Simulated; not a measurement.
# BiPt3: the cost of one run

Method: DFT PBE, scalar-relativistic, plane waves, PAW.

1 further run of the same task is left out (it didn't finish).

## Step 1: The starting structure

Symmetry: Fm-3m, No. 225, cubic system. The conventional cell has a = 6.515 Å, b = 6.515 Å, c = 6.515 Å, α = 90.00°, β = 90.00°, γ = 90.00°. Around Sb (site symmetry m-3m) lie 8 Pt at 2.82 Å. Pt (site symmetry -43m) is surrounded by 4 Pt at 2.82 Å and 4 Sb at 2.82 Å. Pt (site symmetry m-3m) is surrounded by 8 Pt at 2.82 Å.

Structure file:

```
Sb Pt
1.0
     0.00000    3.25764    3.25764
     3.25764    0.00000    3.25764
     3.25764    3.25764    0.00000
Sb Pt
1 3
Direct
  0.00000 0.00000 0.00000
  0.25000 0.25000 0.25000
  0.75000 0.75000 0.75000
  0.50000 0.50000 0.50000
```

The structure comes from the Materials Project (structure only).

## Step 2: One element swapped, cell strained: Sb → Bi, first probe

Against the listed cell: Bi takes all sites of Sb, and lengths are scaled by 1.010 as a first guess of the size; strain xx, yy, zz, yz, xz, xy = +1.1, +1.1, +1.1, +0.0, +0.0, +0.0 %.

input.yaml reads:

```yaml
crystal:
  lattice:
    - [0.0, 3.3268735154, 3.3268735154]
    - [3.3268735154, 0.0, 3.3268735154]
    - [3.3268735154, 3.3268735154, 0.0]
  atoms:
    - { symbol: Bi, position: [0.0, 0.0, 0.0] }
    - { symbol: Pt, position: [0.25, 0.25, 0.25] }
    - { symbol: Pt, position: [0.75, 0.75, 0.75] }
    - { symbol: Pt, position: [0.5, 0.5, 0.5] }
basis:
  ecutwfc: 420
kpoints:
  mp_grid: { grid: [6, 6, 6] }
hamiltonian:
  xc: pbe
scf:
  occupations: { method: gaussian, width: 0.1 }
output:
  forces: true
  stress: true
  eigenvalues: true
```

The run is started by

```console
$ dft run input.yaml --threads 1 --pin off --max-ram 1331MiB --backend cpu --events-out ev --progress --plain --runs-dir out
```

**Question.** How long does this run take on 1 thread of an x86-64 CPU, shared host, and how much memory does it need?

About 4.4 s, with a peak of 0.38 GiB.
